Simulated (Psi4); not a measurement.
# C3H10Si (trimethylsilane) at BHLYP/cc-pVDZ

What is the energy change on altering one bond length of C3H10Si (trimethylsilane) at BHLYP/cc-pVDZ? 

Program for the calculation: Psi4 1.11.

## Step 1: The structure to begin with

C3H10Si has 14 atoms, charge 0, and is taken as a singlet. As SMILES, `C[SiH](C)C`. The coordinates come from a PBE0-D4/def2-TZVP relaxation.

Bond lengths: C1–Si2 1.874 Å, Si2–C3 1.874 Å, Si2–C4 1.874 Å, C1–H5 1.093 Å, C1–H6 1.093 Å, C1–H7 1.094 Å, Si2–H8 1.494 Å, C3–H9 1.094 Å, C3–H10 1.093 Å, C3–H11 1.093 Å, C4–H12 1.093 Å, C4–H13 1.094 Å, C4–H14 1.093 Å. Some angles: C1–Si2–C3 110.3°, C1–Si2–C4 110.3°, C3–Si2–C4 110.3°, C1–Si2–H8 108.6°, C3–Si2–H8 108.6°, C4–Si2–H8 108.6°, Si2–C1–H5 111.2°, Si2–C1–H6 111.1°, Si2–C1–H7 110.9°, Si2–C3–H9 110.9°.

## Step 2: Energy and forces at BHLYP/cc-pVDZ

File calc.inp:

```
memory 1600 mb

molecule geom {
  C     -0.956800     1.082600    -1.038400
  Si    -0.338800    -0.014600     0.348900
  C      1.239400     0.684100     1.077800
  C     -0.051300    -1.756700    -0.277600
  H     -1.888100     0.697200    -1.460900
  H     -1.145900     2.098700    -0.683100
  H     -0.221600     1.141300    -1.845900
  H     -1.379500    -0.059300     1.420400
  H      2.029000     0.733500     0.322800
  H      1.601800     0.063500     1.901200
  H      1.081800     1.694100     1.464300
  H     -0.968800    -2.184000    -0.689800
  H      0.706900    -1.767300    -1.065700
  H      0.291900    -2.413100     0.526000
  symmetry c1
  no_reorient
  no_com
}

set basis cc-pVDZ
set puream true
set e_convergence 1e-09
set d_convergence 1e-08
set scf_type pk
set dft_radial_points 99
set dft_spherical_points 590

e_tot = gradient('bhhlyp')
print_variables()
```

Started as:

```console
$ psi4 -i calc.inp -o calc.out -n 1
```

calc.out:

```text
[...]
  Running in c1 symmetry.
[...]
  Nuclear repulsion =  175.332631854346999
[...]
  Multiplicity = 1
[...]
  Nalpha       = 21
  Nbeta        = 21
[...]
    Number of basis functions: 110
[...]
   @RKS iter   1:  -409.42435436559970   -4.40531e-01   7.29397e-03 ADIIS/DIIS
[...]
   @RKS iter   9:  -409.77095984906060   -1.22213e-11   5.02713e-09 DIIS
[...]
    Orbital Energies [Eh]
    ---------------------
    Doubly Occupied:
       1A    -67.135238     2A    -10.566426     3A    -10.566423
       4A    -10.566417     5A     -5.591540     6A     -3.854887
       7A     -3.854562     8A     -3.854562     9A     -0.816756
      10A     -0.777732    11A     -0.777720    12A     -0.547254
      13A     -0.482816    14A     -0.471296    15A     -0.471279
      16A     -0.452704    17A     -0.452688    18A     -0.442383
      19A     -0.361010    20A     -0.355931    21A     -0.355912
[...]
  @RKS Final Energy:  -409.77095984906060
   => Energetics <=
    Nuclear Repulsion Energy =            175.3326318543469995
    One-Electron Energy =                -909.5237648477932453
    Two-Electron Energy =                 345.5803941074405543
    DFT Exchange-Correlation Energy =     -21.1602209630549609
    Empirical Dispersion Energy =           0.0000000000000000
    VV10 Nonlocal Energy =                  0.0000000000000000
    Total Energy =                       -409.7709598490606027
[...]
 Multipole Moments:
 ------------------------------------------------------------------------------------
     Multipole            Electronic (a.u.)      Nuclear  (a.u.)        Total (a.u.)
 ------------------------------------------------------------------------------------
 L = 1.  Multiply by 2.5417464519 to convert [e a0] to [Debye]
 Dipole X            :          6.2997857           -6.1376415            0.1621443
 Dipole Y            :          0.2710002           -0.2641837            0.0068165
 Dipole Z            :         -6.4873512            6.3205670           -0.1667843
 Magnitude           :                                                    0.2327106
[...]
  -Total Gradient:
     Atom            X                  Y                   Z
    ------   -----------------  -----------------  -----------------
       1        0.000706693595    -0.001387173719     0.001793676014
       2        0.002626121224     0.000083459666    -0.002667737753
       3       -0.002031266034    -0.000827367806    -0.000882918238
       4       -0.000475392616     0.002190710781     0.000846046070
       5        0.001186052637     0.000409966978     0.000550459816
       6        0.000281972444    -0.001253959642    -0.000373562460
       7       -0.000807097761    -0.000144832204     0.001013242167
       8        0.000022993212     0.000002111725    -0.000030732605
       9       -0.001023727642    -0.000111232791     0.000838143512
      10       -0.000485143187     0.000687479188    -0.001041856183
      11        0.000129353016    -0.001263234261    -0.000536051639
      12        0.001132830983     0.000614695393     0.000506198619
[...]
```

Run time: 36 s. Hardware: 1 thread of AMD EPYC 9R45 (Zen 5), shared host; peak memory 0.67 GiB.

## Step 3: The distorted shape

File job.in:

```
memory 1600 mb

molecule molecule1 {
  0 1
  C     -1.049487     1.247157    -1.246466
  Si    -0.338800    -0.014600     0.348900
  C      1.239400     0.684100     1.077800
  C     -0.051300    -1.756700    -0.277600
  H     -1.980787     0.861757    -1.668966
  H     -1.238587     2.263257    -0.891166
  H     -0.314287     1.305857    -2.053966
  H     -1.379500    -0.059300     1.420400
  H      2.029000     0.733500     0.322800
  H      1.601800     0.063500     1.901200
  H      1.081800     1.694100     1.464300
  H     -0.968800    -2.184000    -0.689800
  H      0.706900    -1.767300    -1.065700
  H      0.291900    -2.413100     0.526000
  units angstrom
  symmetry c1
}

set globals {
  puream               true
  e_convergence        1e-09
  d_convergence        1e-08
  scf_type             pk
  dft_radial_points    99
  dft_spherical_points 590
}

result, w = gradient('bhhlyp/cc-pVDZ', return_wfn=True)
oeprop(w, 'QUADRUPOLE', 'MULLIKEN_CHARGES', 'MAYER_INDICES', title='BHHLYP')
print_variables()
```

Started as:

```console
$ psi4 job.in job.out -n 1
```

job.out, cut to the lines that bear on the results:

```text
[...]
  Running in c1 symmetry.
[...]
  Nuclear repulsion =  169.593818874540688
[...]
  Multiplicity = 1
[...]
  Nalpha       = 21
  Nbeta        = 21
[...]
    Number of basis functions: 110
[...]
   @RKS iter   1:  -409.41994054135245   -6.54458e-01   7.15147e-03 ADIIS/DIIS
[...]
   @RKS iter  10:  -409.75383179601209   -5.05906e-12   5.56888e-09 DIIS
[...]
    Orbital Energies [Eh]
    ---------------------
    Doubly Occupied:
       1A    -67.153704     2A    -10.575782     3A    -10.572046
       4A    -10.572043     5A     -5.605908     6A     -3.869339
       7A     -3.869142     8A     -3.868974     9A     -0.811807
      10A     -0.781933    11A     -0.763335    12A     -0.548650
      13A     -0.479754    14A     -0.474821    15A     -0.462083
      16A     -0.456637    17A     -0.445054    18A     -0.441614
      19A     -0.367997    20A     -0.363066    21A     -0.328614
[...]
  @RKS Final Energy:  -409.75383179601209
   => Energetics <=
    Nuclear Repulsion Energy =            169.5938188745406876
    One-Electron Energy =                -897.9255010337182057
    Two-Electron Energy =                 339.6992419707972886
    DFT Exchange-Correlation Energy =     -21.1213916076319101
    Empirical Dispersion Energy =           0.0000000000000000
    VV10 Nonlocal Energy =                  0.0000000000000000
    Total Energy =                       -409.7538317960120935
[...]
  -Total Gradient:
     Atom            X                  Y                   Z
    ------   -----------------  -----------------  -----------------
       1       -0.015553121166     0.027096288347    -0.034019429933
       2        0.019578183594    -0.029864838961     0.035119993057
       3       -0.001736515833    -0.003332903968     0.001362936957
       4        0.000552973102     0.001074149878     0.003863810181
       5        0.000665637629     0.003130496790    -0.002082011536
       6       -0.000896296487     0.000227156193    -0.003692940348
       7       -0.002635332822     0.002121365466    -0.001324152348
       8        0.000471691439    -0.001418758798     0.002101888574
       9       -0.000765925931    -0.000157817259     0.000619956430
      10        0.000351556586     0.001463645827    -0.001004997419
      11        0.000069988829    -0.001018986133    -0.000365479922
      12        0.000868963627     0.000471406017     0.000461608468
[...]
```

It took 36 s on 1 thread of AMD EPYC 9R45 (Zen 5), shared host; peak memory 0.68 GiB.

## Step 4: Results

Level: BHLYP/cc-pVDZ.

| quantity | value |
| --- | --- |
| first shape: total energy | -409.77096 Eh |
| first shape: dipole moment | 0.59 D |
| first shape: HOMO energy | -9.68 eV |
| first shape: LUMO energy | 2.45 eV |
| first shape: HOMO–LUMO gap | 12.13 eV |
| first shape: largest force on an atom | 0.193 eV/Å |
| distorted shape: total energy | -409.75383 Eh |
| distorted shape: dipole moment | 0.72 D |
| distorted shape: HOMO energy | -8.94 eV |
| distorted shape: LUMO energy | 2.41 eV |
| distorted shape: HOMO–LUMO gap | 11.35 eV |
| distorted shape: largest force on an atom | 2.576 eV/Å |
| energy change with the C1–Si2 bond stretched from 1.874 to 2.155 Å | 0.466 eV |

What this shows: With the C1–Si2 bond stretched from 1.874 to 2.155 Å the energy rises by 0.47 eV (45.0 kJ/mol). The first shape isn't relaxed at this level, so the change isn't measured from a minimum.
